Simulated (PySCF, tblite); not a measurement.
# C3H6BrGaO: geometry, infrared bands and NMR shifts

Wanted: the infrared bands and NMR shifts of C3H6BrGaO (`C=[C](Br)[GaH][O]C`), by calculation.

Programs: tblite 0.8.0 and PySCF 2.14.0, with density-fitted response routines of our own. Each step states its level of theory. These are calculated values for one molecule in the gas phase, unless marked as measured. Atoms are numbered from 0 throughout.

**1. Starting geometry**

12 atoms, charge 0, multiplicity 1; geometry from: force field or distance geometry start.

Bonds of the start (Å): C0–C1 1.34, C1–Br2 1.90, C1–Ga3 1.88, Ga3–O4 1.89, O4–C5 1.42, C0–H6 1.10, C0–H7 1.09, Ga3–H8 1.68, C5–H9 1.10, C5–H10 1.12, C5–H11 1.10.

**2. Geometry optimisation with GFN2-xTB**

The job: settings as JSON, then the geometry in Å.

```
{"job": {"kind": "relax", "xc": "GFN2-xTB", "basis": "xTB"}, "charge": 0, "multiplicity": 1}
C      2.597100    -0.626100     0.041700
C      1.631600     0.234600     0.399600
Br     1.987500     2.042900     0.881000
Ga    -0.117200    -0.466400     0.433000
O     -1.952400    -0.636400     0.857600
C     -2.382800     0.402500    -0.007000
H      2.267100    -1.646900    -0.208900
H      3.636800    -0.317500    -0.005500
H     -0.247600    -0.899400    -1.185000
H     -3.477600     0.428300     0.023700
H     -2.074700     0.181000    -1.060800
H     -1.866600     1.302700     0.348600
```

Started as:

```bash
> OMP_NUM_THREADS=1 python probes_run.py task.json out
```

This one command runs all jobs of the session in turn.

Log:

```text
step      E/eV     max force
  0    -509.90245    3.328
  1    -510.11357    1.849
  2    -510.26229    0.967
  3    -510.33168    1.003
  4    -510.41856    0.943
  5    -510.47096    0.860
  6    -510.52042    0.625
  7    -510.56504    0.829
  8    -510.62326    0.857
  9    -510.67587    0.538
 10    -510.71545    0.579
 11    -510.75866    0.713
 12    -510.81831    0.899
 13    -510.88257    0.784
 14    -510.94105    0.786
 15    -511.00001    0.799
 16    -511.06497    0.917
 17    -511.12074    1.112
 18    -511.13521    0.701
 19    -511.19193    0.744
 20    -511.21676    0.655
 21    -511.26677    0.452
 22    -511.29860    0.460
 23    -511.32443    0.468
 24    -511.34561    0.599
 25    -511.36075    0.400
 26    -511.37906    0.261
 27    -511.39387    0.278
 28    -511.40217    0.263
 29    -511.41012    0.245
 30    -511.42029    0.254
 31    -511.43364    0.331
 32    -511.44523    0.305
 33    -511.45313    0.196
 34    -511.45907    0.210
 35    -511.46511    0.252
 36    -511.47060    0.236
 37    -511.47497    0.207
 38    -511.47736    0.119
 39    -511.47927    0.117
 40    -511.48062    0.123
 41    -511.48310    0.137
 42    -511.48515    0.121
 43    -511.48748    0.124
 44    -511.49023    0.178
 45    -511.49387    0.206
 46    -511.49752    0.161
 47    -511.50041    0.119
 48    -511.50271    0.111
 49    -511.50452    0.116
 50    -511.50580    0.111
 51    -511.50689    0.088
 52    -511.50798    0.106
 53    -511.50922    0.094
 54    -511.51049    0.107
 55    -511.51162    0.085
 56    -511.51250    0.068
 57    -511.51326    0.072
 58    -511.51397    0.076
 59    -511.51475    0.064
 60    -511.51582    0.080
 61    -511.51726    0.088
 62    -511.51875    0.085
 63    -511.51999    0.062
 64    -511.52087    0.082
 65    -511.52175    0.080
 66    -511.52308    0.131
 67    -511.52515    0.169
 68    -511.52859    0.139
 69    -511.52975    0.064
 70    -511.52994    0.083
 71    -511.53055    0.075
 72    -511.53103    0.059
 73    -511.53232    0.064
 74    -511.53269    0.060
 75    -511.53313    0.058
 76    -511.53363    0.065
 77    -511.53467    0.074
 78    -511.53532    0.069
 79    -511.53582    0.067
 80    -511.53650    0.072
 81    -511.53765    0.071
 82    -511.53934    0.070
 83    -511.54133    0.081
 84    -511.54299    0.119
 85    -511.54411    0.099
 86    -511.54537    0.075
 87    -511.54637    0.065
 88    -511.54718    0.050
 89    -511.54763    0.056
 90    -511.54798    0.055
 91    -511.54836    0.055
 92    -511.54901    0.056
 93    -511.54973    0.065
 94    -511.55032    0.064
 95    -511.55092    0.069
 96    -511.55166    0.072
 97    -511.55256    0.073
 98    -511.55333    0.051
 99    -511.55375    0.048
100    -511.55397    0.048
101    -511.55408    0.036
102    -511.55418    0.020
103    -511.55426    0.020
104    -511.55430    0.009
```

The steps of the relaxation: (not every step is listed)

```
step  energy from step 0 (eV)  largest force (eV/Å)
   0                   0.0000                3.3281
   1                  -0.2111                1.8485
   2                  -0.3598                0.9665
   3                  -0.4292                1.0031
   4                  -0.5161                0.9429
   5                  -0.5685                0.8601
   6                  -0.6180                0.6247
   7                  -0.6626                0.8292
   8                  -0.7208                0.8574
  17                  -1.2183                1.1122
  26                  -1.4766                0.2606
  35                  -1.5627                0.2519
  44                  -1.5878                0.1779
  53                  -1.6068                0.0937
  62                  -1.6163                0.0851
  71                  -1.6281                0.0746
  80                  -1.6341                0.0724
  89                  -1.6452                0.0564
  98                  -1.6509                0.0512
  99                  -1.6513                0.0483
 100                  -1.6515                0.0480
 101                  -1.6516                0.0364
 102                  -1.6517                0.0196
 103                  -1.6518                0.0195
 104                  -1.6519                0.0093
```

Distances of close pairs at the start and the end, largest changes first:

```
  bond  before (Å)  after (Å)  change (Å)
Ga3–O4       1.891      1.701      -0.190
C1–Ga3       1.884      2.023      +0.138
Ga3–H8       1.680      1.544      -0.136
C5–H10       1.120      1.092      -0.028
 C0–C1       1.342      1.320      -0.022
 C0–H6       1.102      1.081      -0.020
C1–Br2       1.905      1.911      +0.006
C5–H11       1.097      1.092      -0.005
```

The next job starts from the end point, and lists it.

**3. Harmonic vibrations with GFN2-xTB**

The job: settings as JSON, then the geometry in Å.

```
{"job": {"kind": "ir", "xc": "GFN2-xTB", "basis": "xTB"}, "charge": 0, "multiplicity": 1}
C      2.931364    -0.555121     0.237349
C      1.700562    -0.077699     0.259049
Br     1.303932     1.609215     1.064773
Ga    -0.019475    -0.862091    -0.460209
O     -1.555642    -0.149865    -0.297132
C     -2.571838     0.769374     0.059867
H      3.118784    -1.513465    -0.227335
H      3.780706    -0.037844     0.661882
H     -0.155535    -2.193028    -1.230122
H     -3.145053     0.366247     0.897830
H     -3.236569     0.908871    -0.795781
H     -2.150037     1.734720     0.347931
```

Log:

```text
mode    cm-1     km/mol
  1      39.7      1.10
  2      45.2      1.63
  3      61.3      0.05
  4     118.8      0.22
  5     157.4     26.64
  6     164.6     18.43
  7     215.2      0.28
  8     230.4     12.38
  9     337.1     53.26
 10     387.3      1.97
 11     466.8     37.45
 12     533.9     77.89
 13     610.6      2.61
 14     669.2      4.26
 15     892.4     29.32
 16    1027.5     57.89
 17    1099.3    170.78
 18    1130.1      1.70
 19    1132.3      7.01
 20    1365.0      3.61
 21    1409.2      0.63
 22    1473.1      4.40
 23    1474.3      2.26
 24    1627.3     22.73
 25    1712.0    535.86
 26    2953.8     31.55
 27    2955.8     29.09
 28    2962.1     28.68
 29    3042.6      0.61
 30    3072.4     20.37
```

Which atoms move in the most intense modes:

```
cm⁻¹  km/mol                               atoms
 337    53.3                    H8 68 %, C1 22 %
 467    37.5          C5 31 %, Ga3 30 %, O4 26 %
 534    77.9                             H8 86 %
 892    29.3           H7 42 %, H6 34 %, C0 23 %
1028    57.9  H6 33 %, H7 28 %, C0 21 %, C1 18 %
1099   170.8                    O4 57 %, C5 40 %
1712   535.9                             H8 94 %
2954    31.6                   H11 64 %, H9 23 %
```

**4. Nuclear shieldings: PBE0/pcSseg-1**

Settings changed since step 3:

```diff
@@ -1,2 +1,2 @@
-{"job": {"kind": "ir", "xc": "GFN2-xTB", "basis": "xTB"}, "charge": 0, "multiplicity": 1}
+{"job": {"kind": "nmr", "xc": "PBE0", "basis": "pcSseg-1"}, "charge": 0, "multiplicity": 1}
 C      2.931364    -0.555121     0.237349
```

With the program's defaults for keys left out, this is: GIAO PBE0/pcSseg-1 NMR shielding, non-relativistic, gas phase.

Log:

```text
coarse grid: 50304 points
cycle   1  E = -4690.6788389753  dE = -1.152e+00  |g| = 1.385e+00  |ddm| = 3.443e+00
cycle   2  E = -4690.0905160848  dE =  5.883e-01  |g| = 2.132e+00  |ddm| = 1.943e+00
cycle   3  E = -4690.8071651941  dE = -7.166e-01  |g| = 5.225e-01  |ddm| = 1.675e+00
cycle   4  E = -4690.8553143738  dE = -4.815e-02  |g| = 1.430e-01  |ddm| = 3.830e-01
cycle   5  E = -4690.8575575846  dE = -2.243e-03  |g| = 4.316e-02  |ddm| = 1.215e-01
cycle   6  E = -4690.8578784087  dE = -3.208e-04  |g| = 1.467e-02  |ddm| = 4.451e-02
cycle   7  E = -4690.8579296191  dE = -5.121e-05  |g| = 4.551e-03  |ddm| = 1.503e-02
cycle   8  E = -4690.8579337320  dE = -4.113e-06  |g| = 1.342e-03  |ddm| = 4.055e-03
final grid: 103432 points
cycle   9  E = -4690.8579655701  dE =  5.658e-07  |g| = 2.009e-03  |ddm| = 2.649e-03
cycle  10  E = -4690.8579636838  dE =  1.886e-06  |g| = 3.363e-03  |ddm| = 4.232e-03
cycle  11  E = -4690.8579665661  dE = -2.882e-06  |g| = 3.588e-04  |ddm| = 2.737e-03
cycle  12  E = -4690.8579665946  dE = -2.851e-08  |g| = 4.132e-05  |ddm| = 2.896e-04
cycle  13  E = -4690.8579665949  dE = -3.320e-10  |g| = 5.488e-06  |ddm| = 3.865e-05
converged SCF energy = -4690.8579665949

GIAO shielding tensors (ppm)
atom      isotropic    diamagn.    paramagn.     s11        s22        s33       span
  0 C       47.208     251.529    -204.321    -74.347     69.831    146.140    220.487
  1 C       27.678     263.708    -236.030    -76.477     36.073    123.438    199.915
  2 Br    1960.297    3123.642   -1163.344   1347.632   1723.147   2810.113   1462.481
  3 Ga    1463.923    2639.404   -1175.482   1308.742   1493.780   1589.246    280.504
  4 O      252.367     400.561    -148.194    159.366    212.303    385.431    226.065
  5 C      124.691     240.313    -115.622     92.585     98.993    182.494     89.909
  6 H       25.281      30.122      -4.840     21.403     23.632     30.809      9.406
  7 H       24.904      29.235      -4.331     21.022     23.219     30.470      9.448
  8 H       26.497      28.268      -1.771     19.518     21.057     38.915     19.396
  9 H       27.228      27.394      -0.166     23.234     24.487     33.963     10.728
 10 H       27.158      26.929       0.229     22.842     24.753     33.880     11.038
 11 H       26.803      28.766      -1.963     21.673     26.206     32.530     10.857
```

Wall time 52 s (1 thread of Arm Neoverse N1, shared host); peak memory 0.86 GiB.

Shifts follow as δ = σ(reference) − σ, with reference shieldings (ppm) from runs at the same level and on the same kind of geometry: 1H TMS 31.72, 13C TMS 186.9, 17O H2O 336.1, 79Br HBr 2622. The references are single molecules in the gas phase, so shifts against H2O, NH3, PH3, H3PO4 or CFCl3 are not on the usual liquid scales and can be off by tens of ppm. Atoms listed in one row are averaged.

```
       atoms                              environment  σ (ppm)  δ (ppm)
          C1          fully substituted alkene carbon     27.7    159.2
          C0                     terminal =CH2 carbon     47.2    139.7
          C5                methyl carbon bonded to O    124.7     62.2
          H7       hydrogen on a terminal =CH2 carbon    24.90     6.81
          H6       hydrogen on a terminal =CH2 carbon    25.28     6.44
          H8          hydrogen on a Ga bonded to C, O    26.50     5.22
H9, H10, H11  hydrogen on a methyl carbon bonded to O    27.06     4.65
         Br2                      bromine bonded to C     1960      662
         Ga3                     Ga bonded to C, O, H     1464        –
          O4                   oxygen bonded to C, Ga    252.4     83.7
```

The run also stored atomic charges by several schemes (e):

```csv
atoms,Mulliken,IAO,Hirshfeld,ESP fit
C0,-0.05,-0.29,-0.10,-0.28
C1,-0.58,-0.33,-0.12,-0.31
Br2,-0.12,0.00,-0.04,-0.05
Ga3,1.02,0.80,0.48,0.90
O4,-0.77,-0.59,-0.29,-0.49
C5,0.04,-0.18,-0.04,-0.19
```

Mayer bond orders: C0–C1 1.95, C1–Br2 1.01, C1–Ga3 0.62, Ga3–O4 0.92, O4–C5 0.88.

**5. Summary of results**

```
                                                              quantity                       value
                             strongest single infrared mode (GFN2-xTB)       1712 cm⁻¹, 536 km/mol
                                          zero-point energy (GFN2-xTB)               47.7 kcal/mol
                                13C shifts against TMS (PBE0/pcSseg-1)      159.2, 139.7, 62.2 ppm
1H shifts against TMS (PBE0/pcSseg-1, means over atoms taken as alike)  6.81, 6.44, 5.22, 4.65 ppm
                               79Br shifts against HBr (PBE0/pcSseg-1)                     662 ppm
                                17O shifts against H2O (PBE0/pcSseg-1)                    83.7 ppm
                                      shieldings of Ga (PBE0/pcSseg-1)              Ga3 1463.9 ppm
```

**Reading.** Relaxing lowered the energy by 1.652 eV in 104 steps; the close pair that moved most is Ga3–O4, from 1.891 to 1.701 Å. No mode is imaginary among the 30: a minimum at this level. The strongest single mode, at 1712 cm⁻¹, moves mainly H8. Unscaled tight-binding wavenumbers are off by several per cent, some by more. Its intensities can rank the bands wrongly. C1 stands next to heavy halogen, whose spin-orbit shielding this run leaves out, so the computed shift lies too far downfield, most of all for carbon beside Br or I. C1 (fully substituted alkene carbon) lies farthest downfield among carbon, at 159.2 ppm; as expected for a trigonal carbon in a double bond. At PBE0/pcSseg-1: Shielding is most anisotropic at Br2 (span 1462 ppm, paramagnetic term -1163 ppm). Spin-orbit coupling is left out, which matters for shieldings and couplings at and beside the heavy atoms.
